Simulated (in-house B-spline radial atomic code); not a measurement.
# Ds⁴⁶⁺: excited configurations in jj coupling

Wanted: excitation energies of Ds⁴⁶⁺ as differences of total energies (ΔSCF).

Method: Dirac-Hartree-Fock, average of configuration, Fermi nucleus, basis-set limit. Code: in-house B-spline radial atomic code version 1.

**1. What is computed**

| Property | Result |
| --- | --- |
| element | darmstadtium (Z = 110) |
| charge | +46 |
| electrons | 64 |
| configuration | 1s2 2s2 2p6 3s2 3p6 3d10 4s2 4p6 4d10 4f14 5s2 5p-2 |
| Hamiltonian | Dirac-Coulomb |
| nucleus | Fermi, rms radius 6.052 fm |

In configurations, a minus sign after the shell means j = l − 1/2 and a plus sign j = l + 1/2; the count of electrons follows.

The configuration is taken from the isoelectronic series, and need not be the lowest at this charge.

The run's settings:

```ini
Z = 110
electrons = 64.0
configuration = 1s2 2s2 2p6 3s2 3p6 3d10 4s2 4p6 4d10 4f14 5s2 5p-2
hamiltonian = dirac
method = hf
spin_polarised = False
nucleus = fermi
rms_radius = 6.0522139476378785
mass_number = 282
atomic_mass = 282.166174
speed_of_light = 137.035999084
```

The reference is known from an earlier run: -43874.266475 hartree in all. Up to eight levels, counted from the top:

| orbital | occupation | energy (eV) | <r> (bohr) |
| --- | --- | --- | --- |
| 4p1/2 | 2 | -4293.82 | 0.2300 |
| 4p3/2 | 4 | -3591.67 | 0.2696 |
| 4d3/2 | 4 | -3221.87 | 0.2602 |
| 4d5/2 | 6 | -3102.87 | 0.2706 |
| 4f5/2 | 6 | -2623.83 | 0.2481 |
| 4f7/2 | 8 | -2588.49 | 0.2529 |
| 5s1/2 | 2 | -2241.39 | 0.4381 |
| 5p1/2 | 2 | -2132.40 | 0.4414 |

**2. Configuration 1s2 2s2 2p6 3s2 3p6 3d10 4s2 4p6 4d10 4f14 5s2 5p+1 9f+1**

The settings differ from step 1 so:

```diff
@@ -2,3 +2,3 @@
 electrons = 64.0
-configuration = 1s2 2s2 2p6 3s2 3p6 3d10 4s2 4p6 4d10 4f14 5s2 5p-2
+configuration = 1s2 2s2 2p6 3s2 3p6 3d10 4s2 4p6 4d10 4f14 5s2 5p+1 9f+1
 hamiltonian = dirac
```

The program writes no log. Results of the run, from its result record (rounded, main fields):

```text
{
  "status": "converged",
  "scf [iteration, energy, orbital gradient]": [
    [1, -43531.2457753, 10.1],
    [2, -43777.1049053, 2.93],
    [3, -43798.8113372, 1.05],
    [4, -43801.6219298, 0.373],
    [5, -43801.9755081, 0.106],
    [6, -43802.0142896, 0.00233],
    [7, -43802.014301, 6.6e-05],
    [8, -43802.014301, 3.4e-06],
    [9, -43802.014301, 3.98e-08]
  ],
  "energy [hartree]": {"total": -43802.014301, "kinetic": 61605.2301848, "nuclear": -115932.893864, "coulomb": 11102.6699518, "exact_exchange": -577.020573899},
  "breit [hartree]": {"gaunt": 81.34718, "retardation": -8.217445, "frequency_dependence": -2.339427},
  "qed [hartree]": {"self_energy": 78.56319, "uehling": -27.06648, "wichmann_kroll": 1.692485},
  "recoil [hartree]": 0.04289311,
  "total_with_corrections [hartree]": -43677.9919129,
  "orbitals [hartree, bohr; first row names the columns]": [
    ["name", "occ", "eps", "<r>"],
    ["1s1/2", 2.0, -6802.1296, 0.010167],
    ["2s1/2", 2.0, -1431.7149, 0.04169],
    ["2p1/2", 2.0, -1393.0459, 0.032574],
    ["2p3/2", 4.0, -1032.9382, 0.045553],
    ["3s1/2", 2.0, -433.0983, 0.10998],
    ["3p1/2", 2.0, -414.81391, 0.10195],
    ["3p3/2", 4.0, -327.07722, 0.12481],
    ["3d3/2", 4.0, -299.21663, 0.10658],
    ["3d5/2", 6.0, -283.92017, 0.11287],
    ["4s1/2", 2.0, -168.46435, 0.23427],
    ["4p1/2", 2.0, -159.5526, 0.23012],
    ["4p3/2", 4.0, -133.85763, 0.26904],
    ["4d3/2", 4.0, -120.2051, 0.25948],
    ["4d5/2", 6.0, -115.87821, 0.26998],
    ["4f5/2", 6.0, -98.2723, 0.24736],
    ["4f7/2", 8.0, -96.99955, 0.2522],
    ["5s1/2", 2.0, -83.633563, 0.4367],
    ["5p3/2", 1.0, -70.760613, 0.49558],
    ["9f7/2", 1.0, -15.09838, 2.2099]
  ],
  "sum_r [bohr^k]": {"-1": 1054.675, "1": 14.12117, "2": 8.858576},
  "energy_minus_base [hartree]": 72.2521743,
  "energy_minus_base_with_corrections [hartree]": 71.9722675
}
```

It took 2.8 s on 1 thread, shared host.

energy_minus_base is the energy less that of the reference run.

**3. 1s2 2s2 2p6 3s2 3p6 3d10 4s2 4p6 4d10 4f14 5s2 5p+2**

The settings differ from step 2 so:

```diff
@@ -2,3 +2,3 @@
 electrons = 64.0
-configuration = 1s2 2s2 2p6 3s2 3p6 3d10 4s2 4p6 4d10 4f14 5s2 5p+1 9f+1
+configuration = 1s2 2s2 2p6 3s2 3p6 3d10 4s2 4p6 4d10 4f14 5s2 5p+2
 hamiltonian = dirac
```

Result record:

```text
{
  "status": "converged",
  "scf [iteration, energy, orbital gradient]": [
    [1, -43588.3351409, 10.1],
    [2, -43831.8220461, 3.01],
    [3, -43853.3553132, 1.08],
    [4, -43856.1325527, 0.385],
    [5, -43856.4823548, 0.107],
    [6, -43856.5203906, 0.00235],
    [7, -43856.5204016, 7.09e-05],
    [8, -43856.5204016, 3.72e-06],
    [9, -43856.5204016, 5.57e-08]
  ],
  "energy [hartree]": {"total": -43856.5204016, "kinetic": 61663.2390733, "nuclear": -116143.147649, "coulomb": 11202.3118242, "exact_exchange": -578.923649981},
  "breit [hartree]": {"gaunt": 81.44393, "retardation": -8.235298, "frequency_dependence": -2.351436},
  "qed [hartree]": {"self_energy": 78.57706, "uehling": -27.06449, "wichmann_kroll": 1.692398},
  "recoil [hartree]": 0.04293733,
  "total_with_corrections [hartree]": -43732.4152984,
  "orbitals [hartree, bohr; first row names the columns]": [
    ["name", "occ", "eps", "<r>"],
    ["1s1/2", 2.0, -6800.231, 0.010167],
    ["2s1/2", 2.0, -1429.9396, 0.041692],
    ["2p1/2", 2.0, -1391.2288, 0.032576],
    ["2p3/2", 4.0, -1031.1858, 0.045555],
    ["3s1/2", 2.0, -431.47075, 0.10999],
    ["3p1/2", 2.0, -413.16388, 0.10197],
    ["3p3/2", 4.0, -325.47554, 0.12482],
    ["3d3/2", 4.0, -297.57429, 0.10661],
    ["3d5/2", 6.0, -282.28868, 0.1129],
    ["4s1/2", 2.0, -166.98669, 0.23436],
    ["4p1/2", 2.0, -158.04982, 0.23025],
    ["4p3/2", 4.0, -132.42601, 0.26924],
    ["4d3/2", 4.0, -118.7293, 0.25977],
    ["4d5/2", 6.0, -114.42267, 0.27033],
    ["4f5/2", 6.0, -96.784244, 0.24776],
    ["4f7/2", 8.0, -95.518803, 0.25264],
    ["5s1/2", 2.0, -82.531055, 0.43828],
    ["5p3/2", 2.0, -69.620727, 0.49763]
  ],
  "sum_r [bohr^k]": {"-1": 1056.586, "1": 12.42484, "2": 3.661216},
  "energy_minus_base [hartree]": 17.7460737,
  "energy_minus_base_with_corrections [hartree]": 17.548882
}
```

It took 0.86 s on 1 thread, shared host.

**4. Run with 1s2 2s2 2p6 3s2 3p6 3d10 4s2 4p6 4d10 4f14 5s2 5p-1 5p+1**

The settings differ from step 3 so:

```diff
@@ -2,3 +2,3 @@
 electrons = 64.0
-configuration = 1s2 2s2 2p6 3s2 3p6 3d10 4s2 4p6 4d10 4f14 5s2 5p+2
+configuration = 1s2 2s2 2p6 3s2 3p6 3d10 4s2 4p6 4d10 4f14 5s2 5p-1 5p+1
 hamiltonian = dirac
```

Result record:

```text
{
  "status": "converged",
  "scf [iteration, energy, orbital gradient]": [
    [1, -43598.3983978, 10.9],
    [2, -43840.2736403, 2.99],
    [3, -43862.2700222, 1.06],
    [4, -43865.0775659, 0.378],
    [5, -43865.425292, 0.111],
    [6, -43865.4642765, 0.00238],
    [7, -43865.4642876, 7.21e-05],
    [8, -43865.4642876, 3.75e-06],
    [9, -43865.4642876, 5.5e-08]
  ],
  "energy [hartree]": {"total": -43865.4642876, "kinetic": 61702.6362361, "nuclear": -116204.861196, "coulomb": 11215.3949595, "exact_exchange": -578.63428693},
  "breit [hartree]": {"gaunt": 81.52303, "retardation": -8.234994, "frequency_dependence": -2.332794},
  "qed [hartree]": {"self_energy": 78.59039, "uehling": -27.07878, "wichmann_kroll": 1.693441},
  "recoil [hartree]": 0.04281596,
  "total_with_corrections [hartree]": -43741.261178,
  "orbitals [hartree, bohr; first row names the columns]": [
    ["name", "occ", "eps", "<r>"],
    ["1s1/2", 2.0, -6799.813, 0.010167],
    ["2s1/2", 2.0, -1429.6637, 0.041693],
    ["2p1/2", 2.0, -1390.9943, 0.032575],
    ["2p3/2", 4.0, -1030.9055, 0.045557],
    ["3s1/2", 2.0, -431.23216, 0.11],
    ["3p1/2", 2.0, -412.97603, 0.10196],
    ["3p3/2", 4.0, -325.2296, 0.12484],
    ["3d3/2", 4.0, -297.35406, 0.10661],
    ["3d5/2", 6.0, -282.05418, 0.11291],
    ["4s1/2", 2.0, -166.77609, 0.23444],
    ["4p1/2", 2.0, -157.92187, 0.23023],
    ["4p3/2", 4.0, -132.20835, 0.26941],
    ["4d3/2", 4.0, -118.56501, 0.25998],
    ["4d5/2", 6.0, -114.22527, 0.27044],
    ["4f5/2", 6.0, -96.603799, 0.24794],
    ["4f7/2", 8.0, -95.321652, 0.25276],
    ["5s1/2", 2.0, -82.450019, 0.43817],
    ["5p1/2", 1.0, -78.574201, 0.44088],
    ["5p3/2", 1.0, -69.552465, 0.49791]
  ],
  "sum_r [bohr^k]": {"-1": 1057.148, "1": 12.37266, "2": 3.605227},
  "energy_minus_base [hartree]": 8.80218775,
  "energy_minus_base_with_corrections [hartree]": 8.70300242
}
```

It took 0.88 s on 1 thread, shared host.

**5. The excitation energies**

| net move | configuration | energy above the reference (eV) | with Breit, QED, recoil (eV) | largest <r> (bohr) |
| --- | --- | --- | --- | --- |
| 5p1/2 → 5p3/2 | 1s2 2s2 2p6 3s2 3p6 3d10 4s2 4p6 4d10 4f14 5s2 5p-1 5p+1 | 239.52 | 236.82 | 0.498 |
| 2×5p1/2 → 2×5p3/2 | 1s2 2s2 2p6 3s2 3p6 3d10 4s2 4p6 4d10 4f14 5s2 5p+2 | 482.90 | 477.53 | 0.498 |
| 2×5p1/2 → 5p3/2, 9f7/2 | 1s2 2s2 2p6 3s2 3p6 3d10 4s2 4p6 4d10 4f14 5s2 5p+1 9f+1 | 1966.08 | 1958.47 | 2.21 |

What this shows: The energies run from 239.52 eV (5p1/2 → 5p3/2) to 1966.08 eV (2×5p1/2 → 5p3/2, 9f7/2). These are averages over configurations, without correlation, not spectroscopic levels.
